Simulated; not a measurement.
# SiGe3O8: the cost of one run

Code: an electronic-structure code. PAW datasets, plane waves, zero pressure. Note: simulated data, non-magnetic, for a generated structure that need not be the stable one.

**1. Starting point**

This is the cell as the run starts from it, not yet at rest; its lengths are not the crystal's.

The symmetry is Pmm2 (No. 25, orthorhombic); conventional cell a = 3.002 Å, b = 6.005 Å, c = 4.364 Å, 6.56 Å³ an atom. Around Ge lie 4 O at 1.73 Å; around Si lie 4 O at 1.73 Å; around O lie 2 Ge at 1.73 Å; around O lie 1 Si at 1.73 Å and 1 Ge at 1.73 Å.

As a file:

```cif
data_structure
_symmetry_space_group_name_H-M 'P 1'
_symmetry_Int_Tables_number 1
_cell_length_a 3.0025
_cell_length_b 6.0050
_cell_length_c 4.3643
_cell_angle_alpha 90.000
_cell_angle_beta 90.000
_cell_angle_gamma 90.000
_cell_volume 78.69
loop_
_atom_site_label
_atom_site_type_symbol
_atom_site_fract_x
_atom_site_fract_y
_atom_site_fract_z
_atom_site_occupancy
Ge1 Ge 0.50000 0.25000 0.50000 1
Si1 Si 0.00000 0.00000 0.00000 1
O1 O 0.50000 0.00000 0.30279 1
O2 O 0.00000 0.25000 0.19721 1
O3 O 0.00000 0.25000 0.69721 1
O4 O 0.50000 0.00000 0.80279 1
Ge2 Ge 0.50000 0.75000 0.50000 1
Ge3 Ge 0.00000 0.50000 0.00000 1
O5 O 0.50000 0.50000 0.30279 1
O6 O 0.00000 0.75000 0.19721 1
O7 O 0.00000 0.75000 0.69721 1
O8 O 0.50000 0.50000 0.80279 1
```

**2. PBE: cell and atoms**

Contents of input.yaml:

```yaml
crystal:
  lattice:
    - [3.00248313, 0.0, 0.0]
    - [0.0, 6.00496626, 0.0]
    - [0.0, 0.0, 4.36434561]
  atoms:
    - { symbol: Ge, position: [0.5, 0.25, 0.5] }
    - { symbol: Si, position: [0.0, 0.0, 0.0] }
    - { symbol: O, position: [0.5, 0.0, 0.30279212] }
    - { symbol: O, position: [0.0, 0.25, 0.19720788] }
    - { symbol: O, position: [0.0, 0.25, 0.69720788] }
    - { symbol: O, position: [0.5, 0.0, 0.80279212] }
    - { symbol: Ge, position: [0.5, 0.75, 0.5] }
    - { symbol: Ge, position: [0.0, 0.5, 0.0] }
    - { symbol: O, position: [0.5, 0.5, 0.30279212] }
    - { symbol: O, position: [0.0, 0.75, 0.19720788] }
    - { symbol: O, position: [0.0, 0.75, 0.69720788] }
    - { symbol: O, position: [0.5, 0.5, 0.80279212] }
kpoints:
  mp_grid: { grid: [8, 4, 6] }
hamiltonian:
  xc: pbe
scf:
  occupations: { method: fermi_dirac, width: 0.02 }
relax:
  f_tol: 0.005
  cell: {}
```

What time and memory should one allow on 1 × NVIDIA H100 80GB HBM3 with 2 threads of AMD EPYC 7R13 (Zen 3), shared host?

About 67 s, with a peak of 1.3 GiB on the host.
